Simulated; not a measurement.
# Cs3C2: from a guess to a relaxed structure

The task: take a trial cell of Cs3C2 to zero force and stress.

Method: DFT PBE, scalar-relativistic, plane waves, PAW.

### 1 The starting structure

Symmetry: Pm-3m, No. 221, cubic system. The conventional cell has a = 5.747 Å, b = 5.747 Å, c = 5.747 Å, α = 90.00°, β = 90.00°, γ = 90.00°. Around Cs (site symmetry 4/mmm) lie 6 C at 2.87 to 4.06 Å and 8 Cs at 4.06 Å. Around C (site symmetry m-3m) lie 6 Cs at 2.87 Å. C (site symmetry m-3m) has 12 Cs at 4.06 Å as nearest neighbours.

As a file:

```
Cs C
1.0
     5.74704    0.00000    0.00000
     0.00000    5.74704    0.00000
     0.00000    0.00000    5.74704
Cs C
3 2
Direct
  0.00000 0.50000 0.50000
  0.50000 0.00000 0.50000
  0.50000 0.50000 0.00000
  0.50000 0.50000 0.50000
  0.00000 0.00000 0.00000
```

Recipe of the guess: random cell by space group and Wyckoff sites (Pm-3m, No. 221). The dimensions are guesses.

### 2 The guess as it stands, on a coarse mesh

input.yaml reads:

```yaml
crystal:
  lattice:
    - [5.7470433, 0.0, 0.0]
    - [0.0, 5.7470433, 0.0]
    - [0.0, 0.0, 5.7470433]
  atoms:
    - { symbol: Cs, position: [0.0, 0.5, 0.5] }
    - { symbol: Cs, position: [0.5, 0.0, 0.5] }
    - { symbol: Cs, position: [0.5, 0.5, 0.0] }
    - { symbol: C, position: [0.5, 0.5, 0.5] }
    - { symbol: C, position: [0.0, 0.0, 0.0] }
basis:
  ecutwfc: 420
kpoints:
  mp_grid: { grid: [4, 4, 4] }
hamiltonian:
  xc: pbe
scf:
  occupations: { method: gaussian, width: 0.1 }
  lower_state_search: "off"
output:
  forces: true
  stress: true
  eigenvalues: true
```

Command:

```
$ dft run input.yaml --threads 1 --pin off --max-ram 2048MiB --backend cpu --events-out ev --progress --plain --runs-dir out
```

What it wrote, cut to the lines that bear on the results:

```text
[...]
SCF converged after 9 iterations
Free energy (F): -17503.194929 eV
[...]
E sigma→0 (E₀):  -17503.133181 eV
Entropy (-TS):   -0.123494 eV (-24.699 meV/atom)
Fermi energy:    4.884543 eV
[...]
--- Forces (eV/Å), atoms counted from 1 ---
  atom   1  Cs     0.00000000     0.00000000     0.00000000
  atom   2  Cs     0.00000000    -0.00000000    -0.00000000
  atom   3  Cs     0.00000000    -0.00000000     0.00000000
  atom   4  C      0.00000000     0.00000000     0.00000000
  atom   5  C     -0.00000000     0.00000000    -0.00000000
[...]
--- Stress (GPa, compression-positive) ---
        1.126947       0.000000       0.000000
       -0.000000       1.126947       0.000000
        0.000000      -0.000000       1.126947
  P = ⅓ Tr σ = 1.1269 GPa (11.269 kbar)
--- Band table (eV; the first three rows and the last of 10) ---
  k-point 0: bands = ["-17.3585", "-17.0896", "-17.0896", "-4.8084", "-4.8084", "-4.8084", "-3.9722", "-3.9722", "-3.9722", "-3.6598", "-3.6108", "-3.6108", "-3.6108", "-3.0244", "5.1297", "5.1297", "5.1297", "5.9347", "5.9347", "5.9347", "6.3133", "7.0499", "7.0499"]
[...]
```

Wall time 3.4 s (1 thread of Arm Neoverse V2, shared host); peak memory 0.38 GiB.

The probe gives pressure 1.1 GPa, largest force 0.00 eV/Å, gap on this mesh none (metal). A guess like this is first relaxed loosely on the coarse mesh.

### 3 Spin check on a coarse mesh

Edit input.yaml of step 2 so:

```diff
@@ -9,4 +9,4 @@
     - { symbol: Cs, position: [0.5, 0.5, 0.0] }
-    - { symbol: C, position: [0.5, 0.5, 0.5] }
-    - { symbol: C, position: [0.0, 0.0, 0.0] }
+    - { symbol: C, position: [0.5, 0.5, 0.5], spin: 1.0 }
+    - { symbol: C, position: [0.0, 0.0, 0.0], spin: 1.0 }
 basis:
@@ -24 +24,4 @@
   eigenvalues: true
+  populations: true
+magnetization:
+  spin_polarized: true
```

Command:

```
$ dft run input.yaml --threads 1 --pin off --max-ram 2048MiB --backend cpu --events-out ev --progress --plain --runs-dir out
```

What it wrote, cut to the lines that bear on the results:

```text
[...]
SCF converged after 16 iterations
Magnetization: 3.5001 μB (19.2500 up, 15.7500 down)
Absolute magnetization: 3.5075 μB (∫|ρ↑−ρ↓|, with the PAW one-centre terms)
Spin contamination: 0.0296 ħ² per cell (⟨S²⟩ above its minimum at these occupations)
[...]
       -0.000000       1.823175       0.000000
        0.000000       0.000000       1.823175
  P = ⅓ Tr σ = 1.8232 GPa (18.232 kbar)
--- Band table (eV; the first three rows and the last of 20) ---
[... band rows left out ...]
[...]
--- Löwdin populations: 5 sites ---
  site symbol       q [e]    m [muB]
     0     Cs      8.1515     0.0281
     1     Cs      8.1515     0.0281
     2     Cs      8.1515     0.0281
     3      C      5.3368     0.6887
     4      C      4.7355     2.6577
  spilling = 0.013521 (of n_electrons = 35.000000)
```

Wall time 11 s (1 thread of Arm Neoverse V2, shared host); peak memory 0.44 GiB.

Site by site:

| atom | moment in the atom's sphere (μB) | Löwdin electrons |
| --- | --- | --- |
| Cs1 | 0.03 | 8.15 |
| Cs2 | 0.03 | 8.15 |
| Cs3 | 0.03 | 8.15 |
| C4 | 0.56 | 5.34 |
| C5 | 2.42 | 4.74 |

The Löwdin counts miss 0.47 of the 35 electrons, which the atomic orbitals do not span, so they are no charges.

The same cell is solved with trial moments on C. The largest site moment that stays is 2.42 μB and the cell's total 3.50 μB. The workflow keeps spin only above 0.25 μB on a site, so spin is kept from here on.

### 4 Rough relaxation on the coarse mesh

Edit input.yaml of step 3 so:

```diff
@@ -27 +27,6 @@
   spin_polarized: true
+relax:
+  adjacent_minimum: "off"
+  f_tol: 0.04
+  max_steps: 70
+  cell: { stress_tol: 0.4 }
```

Command:

```
$ dft run input.yaml --threads 1 --pin off --max-ram 2048MiB --backend cpu --events-out ev --progress --plain --runs-dir out
```

What it wrote:

```text
Warning: RAYON_NUM_THREADS=1 ignored (pool sized by the plan → 1); use --threads N
Engine: dft, aarch64-unknown-linux-gnu
Pseudopotentials: kind: paw
Pseudopotential: Cs, paw, valence charge 9, recommended cutoff 420 eV (normal), Cs.paw
Pseudopotential: C, paw, valence charge 4, recommended cutoff 420 eV (normal), C.paw
Functional definition: PBE
  parameter kappa = 0.804
  parameter beta = 0.06672455060314922
  exchange = pbe_x(kappa = kappa, mu = beta*pi^2/3)
  correlation = pbe_c(beta = beta)
Crystal: 5 atoms, lattice volume = 189.816 Å³
Basis set: ecut = 420 eV, 3743 PW (Γ), exchange–correlation on 80×80×80 points (8 copies of the dense FFT grid, shifted against one another)
Bands: 24, of which v1, the nominal top of the filled ones, is band 18 counted from 1 (17 counted from 0)
Symmetry: 48 space group operations
Space group: Pm-3m (ITA 221), of the structure as read, at distance tolerance 5.7e-5 Å
Magnetic group: BNS 221.92 (UNI 1594), of the structure as read, at distance tolerance 5.7e-5 Å
k-points: 10 of 64
Non-local potential: Cs, projectors of the file, l = 0: 3, l = 1: 2, l = 2: 2, l = 3: 2
Non-local potential: C, projectors of the file, l = 0: 2, l = 1: 2, l = 2: 1
PAW form: soft (Blöchl's): semilocal exchange-correlation on the pseudo side does not see the compensation charge
PAW one-centre angular grid: Cs, 194 points (default); XC on 64 Gauss nodes
PAW one-centre angular grid: C, 110 points (default); XC on 64 Gauss nodes
Initial density: superposition of atomic densities (chi_scale 0.1, normalization cell, long waves kept (reshape's long-wave potential 0.00 eV rms))
Starting moments: Σ|m| = 2 μB on 2 of 5 sites
Initial wavefunctions: pseudopotential atomic-orbital guess
Functional: x = pbe(κ = 0.804, μ = 0.2195149727645171), c = pbe(β = 0.06672455060314922)
SCF iter   1: F=—  HF=-17507.231043 eV  |F-HF|=—  |Δ(HF+E_count)|=         —  Δρ=5.07e-2 (↑4.16e-2 ↓5.07e-2)  dr2=5.34e1  dr2_m=2.70e-1  M=0.980 μB ∫|m|=1.148 μB  β_m=0.30  ethr=3.10e-3  ⟨swp⟩=8.3  Hψ=2551  notcnv=0
preconditioner: auto → Kerker (q_TF=auto, 2.058 Å⁻¹)  [metal: Δε(μ)=0.026 eV  Ē_g=9.463 eV  σ=0.100 eV  W_gap=0.14  n_scr=26 (ndim 8)  ℏωp=14.5 eV  f_vac=0.000  D(μ)=4.00/eV (n_scr^D=26)]
spin=Collinear: Kerker preconditioning applied to the charge; magnetization (m = ρ↑ − ρ↓) channel mixes plain (no charge-response kernel on spin).
SCF iter   2: F=—  HF=-17504.701627 eV  |F-HF|=—  |Δ(HF+E_count)|=    2.53e0  Δρ=3.53e-2 (↑3.53e-2 ↓2.48e-2)  dr2=1.71e1  dr2_m=6.16e-2  M=1.969 μB ∫|m|=1.991 μB  β_m=0.30  ethr=3.10e-3  ⟨swp⟩=3.2  Hψ=1135  notcnv=0  defer=16
SCF iter   3: F=—  HF=-17503.975563 eV  |F-HF|=—  |Δ(HF+E_count)|=   7.26e-1  Δρ=1.86e-2 (↑1.68e-2 ↓1.86e-2)  dr2=7.44e-1  dr2_m=4.93e-1  M=3.471 μB ∫|m|=3.472 μB  β_m=0.30  ethr=3.10e-3  ⟨swp⟩=2.2  Hψ=864  notcnv=0  defer=10
SCF iter   4: F=—  HF=-17504.202082 eV  |F-HF|=—  |Δ(HF+E_count)|=   2.27e-1  Δρ=1.39e-2 (↑1.30e-2 ↓1.39e-2)  dr2=4.73e-1  dr2_m=2.94e-1  M=3.500 μB ∫|m|=3.501 μB  β_m=0.30  ethr=2.13e-3  ⟨swp⟩=1.9  Hψ=674  notcnv=0  defer=15
SCF iter   5: F=—  HF=-17504.295366 eV  |F-HF|=—  |Δ(HF+E_count)|=   9.33e-2  Δρ=1.01e-2 (↑1.01e-2 ↓7.57e-3)  dr2=1.44e-1  dr2_m=1.22e-1  M=3.500 μB ∫|m|=3.503 μB  β_m=1.00  ethr=1.35e-3  ⟨swp⟩=3.1  Hψ=924  notcnv=0  defer=21
SCF iter   6: F=—  HF=-17504.457095 eV  |F-HF|=—  |Δ(HF+E_count)|=   1.62e-1  Δρ=6.31e-3 (↑3.25e-3 ↓6.31e-3)  dr2=2.57e-1  dr2_m=3.26e-2  M=3.543 μB ∫|m|=3.548 μB  β_m=0.30  ethr=4.10e-4  ⟨swp⟩=3.2  Hψ=982  notcnv=0  defer=17
SCF iter   7: F=—  HF=-17504.459783 eV  |F-HF|=—  |Δ(HF+E_count)|=   2.69e-3  Δρ=3.38e-3 (↑2.01e-3 ↓3.38e-3)  dr2=5.57e-2  dr2_m=7.94e-3  M=3.503 μB ∫|m|=3.510 μB  β_m=0.30  ethr=4.10e-4  ⟨swp⟩=2.0  Hψ=733  notcnv=0  defer=17
SCF iter   8: F=—  HF=-17504.463843 eV  |F-HF|=—  |Δ(HF+E_count)|=   4.06e-3  Δρ=2.89e-3 (↑1.39e-3 ↓2.89e-3)  dr2=4.12e-2  dr2_m=6.49e-3  M=3.502 μB ∫|m|=3.508 μB  β_m=0.30  ethr=1.59e-4  ⟨swp⟩=1.2  Hψ=538  notcnv=0  defer=15
Mixer restart at iter 8: flushing history
spin-set hold released at iteration 8 (site moments contracting): the magnetisation degrees of freedom join the quasi-Newton model from the next iteration; the mixer history was flushed
SCF iter   9: F=—  HF=-17504.465001 eV  |F-HF|=—  |Δ(HF+E_count)|=   1.16e-3  Δρ=1.95e-3 (↑1.34e-3 ↓1.95e-3)  dr2=1.78e-2  dr2_m=4.00e-3  M=3.501 μB ∫|m|=3.508 μB  β_m=0.59  ethr=1.18e-4  ⟨swp⟩=1.4  Hψ=498  notcnv=0  defer=15
SCF iter  10: F=—  HF=-17504.469061 eV  |F-HF|=—  |Δ(HF+E_count)|=   4.06e-3  Δρ=7.62e-4 (↑5.50e-4 ↓7.62e-4)  dr2=8.20e-3  dr2_m=4.66e-4  M=3.500 μB ∫|m|=3.507 μB  β_m=0.72  ethr=5.08e-5  ⟨swp⟩=1.6  Hψ=506  notcnv=0  defer=16
SCF iter  11: F=—  HF=-17504.468502 eV  |F-HF|=—  |Δ(HF+E_count)|=   5.60e-4  Δρ=5.71e-4 (↑3.25e-4 ↓5.71e-4)  dr2=1.39e-3  dr2_m=1.83e-4  M=3.500 μB ∫|m|=3.508 μB  β_m=0.72  ethr=2.34e-5  ⟨swp⟩=1.9  Hψ=554  notcnv=0  defer=18
SCF iter  12: F=—  HF=-17504.468603 eV  |F-HF|=—  |Δ(HF+E_count)|=   1.02e-4  Δρ=1.85e-4 (↑1.85e-4 ↓1.69e-4)  dr2=3.38e-4  dr2_m=3.34e-5  M=3.500 μB ∫|m|=3.508 μB  β_m=0.86  ethr=3.96e-6  ⟨swp⟩=2.0  Hψ=606  notcnv=0  defer=18
SCF iter  13: F=—  HF=-17504.468770 eV  |F-HF|=—  |Δ(HF+E_count)|=   1.66e-4  Δρ=5.95e-5 (↑4.31e-5 ↓5.95e-5)  dr2=2.26e-5  dr2_m=2.06e-6  M=3.500 μB ∫|m|=3.508 μB  β_m=0.93  ethr=9.65e-7  ⟨swp⟩=2.1  Hψ=688  notcnv=0  defer=18
SCF iter  14: F=—  HF=-17504.468741 eV  |F-HF|=—  |Δ(HF+E_count)|=   2.88e-5  Δρ=1.12e-5 (↑1.10e-5 ↓1.12e-5)  dr2=1.97e-6  dr2_m=5.35e-8  M=3.500 μB ∫|m|=3.508 μB  β_m=0.96  ethr=6.46e-8  ⟨swp⟩=2.0  Hψ=789  notcnv=0  defer=18
SCF iter  15: F=—  HF=-17504.468744 eV  |F-HF|=—  |Δ(HF+E_count)|=   3.27e-6  Δρ=3.19e-6 (↑2.76e-6 ↓3.19e-6)  dr2=1.39e-7  dr2_m=3.11e-9  M=3.500 μB ∫|m|=3.508 μB  β_m=0.98  ethr=5.62e-9  ⟨swp⟩=2.0  Hψ=745  notcnv=0  defer=18
iter 16 did not close the SCF: its close was put off until two iterations running show no level that it waits for move by more than its bar (scf_convergence_deferred on its scf_iter line)
SCF iter  16: F=-17504.468744 eV  HF=-17504.468744 eV  |F-HF|=6.77e-9  |Δ(HF+E_count)|=   3.14e-7  Δρ=1.03e-6 (↑7.09e-7 ↓1.03e-6)  dr2=1.19e-8  dr2_m=3.18e-10  M=3.500 μB ∫|m|=3.508 μB  β_m=0.99  ethr=2.86e-10  ⟨swp⟩=8.3  Hψ=2243  notcnv=0
iter 17 did not close the SCF: its close was put off until two iterations running show no level that it waits for move by more than its bar (scf_convergence_deferred on its scf_iter line)
SCF iter  17: F=-17504.468744 eV  HF=-17504.468744 eV  |F-HF|=2.76e-10  |Δ(HF+E_count)|=   1.32e-8  Δρ=2.56e-7 (↑1.58e-7 ↓2.56e-7)  dr2=2.51e-10  dr2_m=4.14e-11  M=3.500 μB ∫|m|=3.508 μB  β_m=1.00  ethr=3.41e-11  ⟨swp⟩=1.2  Hψ=1309  notcnv=0
SCF iter  18: F=-17504.468744 eV  HF=-17504.468744 eV  |F-HF|=1.46e-11  |Δ(HF+E_count)|=  3.97e-10  Δρ=7.20e-8 (↑7.20e-8 ↓3.87e-8)  dr2=9.41e-12  dr2_m=3.70e-12  M=3.500 μB ∫|m|=3.508 μB  ethr=1.00e-12  ⟨swp⟩=1.0  Hψ=1302  notcnv=0
SCF 1 converged in 18 iterations: F = -17504.468744 eV  dr2 = 9.41e-12
relax step   1: F+E_penalty+E_count = -17504.46874440 eV  Δ(F+E_penalty+E_count) = +0.000e0 eV  max|allowed force component| = 8.881e-30 eV/Å  Δτ_max = 0.0000 Å  P = +1.823 GPa  Ω = 189.816 Å³  (18 SCF iters, dr2 threshold 1.00e-7 eV, accepted)
[... 21 lines left out ...]
relax step   2: F+E_penalty+E_count = -17504.59317424 eV  Δ(F+E_penalty+E_count) = -1.244e-1 eV  max|allowed force component| = 1.992e-30 eV/Å  Δτ_max = 0.0000 Å  P = +0.518 GPa  Ω = 208.367 Å³  energy of the carried Pulay correction = -5.823e-3 eV  (10 SCF iters, dr2 threshold 5.00e-7 eV, accepted)
[... 15 lines left out ...]
relax step   3: F+E_penalty+E_count = -17504.60625297 eV  Δ(F+E_penalty+E_count) = -1.308e-2 eV  max|allowed force component| = 8.415e-30 eV/Å  Δτ_max = 0.0000 Å  P = +0.088 GPa  Ω = 216.777 Å³  energy of the carried Pulay correction = -8.288e-3 eV  (8 SCF iters, dr2 threshold 5.00e-7 eV, accepted)
[... 11 lines left out ...]
relax step   4: F+E_penalty+E_count = -17504.62115981 eV  Δ(F+E_penalty+E_count) = -1.491e-2 eV  max|allowed force component| = 3.389e-30 eV/Å  Δτ_max = 0.0000 Å  P = +0.172 GPa  Ω = 216.777 Å³  stress off target by 1.72e-1 GPa  SCF on the basis re-selected at this cell (its energy is not comparable with the rows above)  (5 SCF iters)
basis re-selected at this cell: Δ(F+E_penalty+E_count) = -1.491e-2 eV, ΔP = +0.083 GPa vs the last step (what re-selecting the basis moved, of the pressure what is left beyond the Pulay correction that the steps carried, after the strain that the cell walked since its last selection, with what the two solves' SCF thresholds leave and, on support functions, any second-order correction that the steps lacked; it is no measure of the basis error at this ecutwfc). The dense FFT grid was sized anew with the basis: this SCF ran on 45×45×45 points, the steps before it on 40×40×40, so part of this shift can come from that change (see relax.cell in the input reference). This SCF's stress stands 1.72e-1 GPa from its target on what of the cell is left free (relax.cell.stress_tol is 4.00e-1 GPa) and its largest allowed force component is 3.39e-30 eV/Å (relax.f_tol is 4.00e-2 eV/Å): within both
SCF converged after 5 iterations
Magnetization: 3.5196 μB (19.2598 up, 15.7402 down)
Absolute magnetization: 3.5280 μB (∫|ρ↑−ρ↓|, with the PAW one-centre terms)
Spin contamination: 0.0282 ħ² per cell (⟨S²⟩ above its minimum at these occupations)
Per-site moments (μB) at R_I (Å): [(0.026901295425513408, 1.238982877866469), (0.02690129542551326, 1.238982877866469), (0.02690129542551376, 1.238982877866469), (0.5490144355153788, 1.238982877866469), (2.5026677685400496, 1.7521863894268086)]
Free energy (F): -17504.621160 eV
Harris-Foulkes:  -17504.621160 eV  (|F-HF|=8.15e-9)
Internal energy: -17504.599627 eV  (E = F + TS)
E sigma→0 (E₀):  -17504.610393 eV
Entropy (-TS):   -0.021533 eV (-4.307 meV/atom)
Fermi energy:    4.562516 eV
--- Per-component energies (eV) ---
  E_band       = -188.046718
  E_kinetic    = 586.964952
  E_local      = -1137.246003  (includes V_loc(G=0)·N_el)
  E_nonlocal   = 147.174263
  E_hartree    = 389.610434
  E_xc         = -614.306443
  E_vxc        = -491.977532  (∫ρ·V_xc dr)
  E_paw        = -15395.923543  (= ΣΔE_a)
  E_vpaw       = -72.184038  (= ΣTr[D̂ρ^β])
  E_aug_tail   = 0.000003  (compensation charges beyond the density's cutoff)
  E_ewald      = -1480.873290
  E_smearing   = -0.021533  (= −TS)
  E_closure    = -0.000000  (closes the sum)
  Σ components = -17504.621160   (vs F -17504.621160, Δ=0.00e0)
--- Forces (eV/Å), atoms counted from 1 ---
  atom   1  Cs     0.00000000     0.00000000    -0.00000000
  atom   2  Cs     0.00000000    -0.00000000     0.00000000
  atom   3  Cs    -0.00000000    -0.00000000    -0.00000000
  atom   4  C      0.00000000     0.00000000    -0.00000000
  atom   5  C      0.00000000    -0.00000000     0.00000000
  max |Σ_I F_I| component: 2.78e-30 eV/Å
--- Stress (GPa, compression-positive) ---
        0.171503      -0.000000       0.000000
       -0.000000       0.171503       0.000000
        0.000000       0.000000       0.171503
  P = ⅓ Tr σ = 0.1715 GPa (1.715 kbar)
--- Band table (eV; the first three rows and the last of 20) ---
  k-point 0 ↑: bands = ["-18.2571", "-18.0962", "-18.0962", "-5.5215", "-5.5215", "-5.5215", "-5.0156", "-5.0156", "-5.0156", "-4.9839", "-4.6521", "-4.6521", "-4.6521", "-4.1733", "3.2425", "3.2425", "3.2425", "4.9708", "4.9708", "4.9708", "5.0315", "6.1262", "6.1262", "6.6081"]
  k-point 1 ↑: bands = ["-18.2367", "-18.1164", "-18.0959", "-5.6127", "-5.4560", "-5.4560", "-5.1862", "-5.0457", "-5.0457", "-5.0301", "-4.8299", "-4.7013", "-4.7013", "-3.4977", "3.0002", "3.1903", "3.1903", "4.2202", "4.8773", "4.8773", "5.6159", "6.4172", "6.5675", "6.7581"]
  k-point 2 ↑: bands = ["-18.2039", "-18.1489", "-18.0956", "-5.6929", "-5.3952", "-5.3619", "-5.3619", "-5.1072", "-5.1072", "-5.0445", "-4.7761", "-4.7476", "-4.7476", "-3.0301", "2.8163", "3.1417", "3.1417", "3.5750", "4.8073", "4.8073", "6.4627", "6.5823", "6.9692", "7.2890"]
  k-point 9 ↓: bands = ["-18.1255", "-18.1255", "-18.1255", "-6.4466", "-5.4566", "-5.4566", "-5.4566", "-4.7272", "-4.7272", "-4.7272", "-4.4914", "-4.4914", "-1.9622", "-1.5605", "3.6285", "3.6285", "3.6285", "5.5863", "5.5863", "5.5863", "6.8349", "7.4668", "7.4668", "7.4668"]
--- Relaxed structure (3 steps of the walk, 3 accepted, 1 SCFs on fresh bases) ---
  F+E_penalty+E_count = -17504.62115981 eV   max|allowed force component| = 3.389e-30 eV/Å   (the final SCF, on the basis selected at the relaxed cell)
  cell:  # Å, volume = 216.7774 Å³
    - [6.0071897108677295, 2.4876595115001794e-34, -5.135813185032629e-34]
    - [-7.783966858565079e-34, 6.0071897108677295, 0.0]
    - [-5.135813185032629e-34, 0.0, 6.0071897108677295]
  atoms:
    - { symbol: Cs, position: [-1.0193131682393484e-35, 0.5, 0.5] }
    - { symbol: Cs, position: [0.5, 3.839878373549232e-36, 0.5] }
    - { symbol: Cs, position: [0.5, 0.5, -1.3963194085123616e-37] }
    - { symbol: C, position: [0.5, 0.5, 0.5] }
    - { symbol: C, position: [8.30810048093206e-36, -4.538038077813651e-36, -2.9322707579597064e-36] }
--- Löwdin populations: 5 sites ---
  site symbol       q [e]    m [muB]
     0     Cs      8.1894     0.0242
     1     Cs      8.1894     0.0242
     2     Cs      8.1894     0.0242
     3      C      5.2763     0.6756
     4      C      4.7203     2.7064
  spilling = 0.012440 (of n_electrons = 35.000000)
```

Wall time 34 s (1 thread of Arm Neoverse V2, shared host); peak memory 0.49 GiB.

Relaxation path:

| step | E - E(step 1) (eV/cell) | largest force component (eV/Å) | pressure (GPa) | volume (Å³) |
| --- | --- | --- | --- | --- |
| 1 | 0.0000 | 0.0000 | 1.82 | 189.82 |
| 2 | -0.1244 | 0.0000 | 0.52 | 208.37 |
| 3 | -0.1375 | 0.0000 | 0.09 | 216.78 |
| 4 | -0.1524 | 0.0000 | 0.17 | 216.78 |

Step 1 is the start. Step 4 repeats the geometry before it on a plane-wave basis chosen anew for that cell, so its energy need not be comparable with the rows above.

|  | before | after | change |
| --- | --- | --- | --- |
| a (Å) | 5.747 | 6.007 | +4.5 % |
| b (Å) | 5.747 | 6.007 | +4.5 % |
| c (Å) | 5.747 | 6.007 | +4.5 % |
| volume (Å³/atom) | 37.96 | 43.36 | +14.2 % |
| shortest distance (Å) | 2.874 | 3.004 | +4.5 % |
| space group (0.01 Å) | Pm-3m | Pm-3m | same |

The run keeps the 48 symmetry operations of the start, so it could not have lowered the symmetry.

Site by site:

| atom | moment in the atom's sphere (μB) | Löwdin electrons |
| --- | --- | --- |
| Cs1 | 0.03 | 8.19 |
| Cs2 | 0.03 | 8.19 |
| Cs3 | 0.03 | 8.19 |
| C4 | 0.55 | 5.28 |
| C5 | 2.50 | 4.72 |

The Löwdin counts miss 0.44 of the 35 electrons, which the atomic orbitals do not span, so they are no charges.

[end of part 1 of 4]
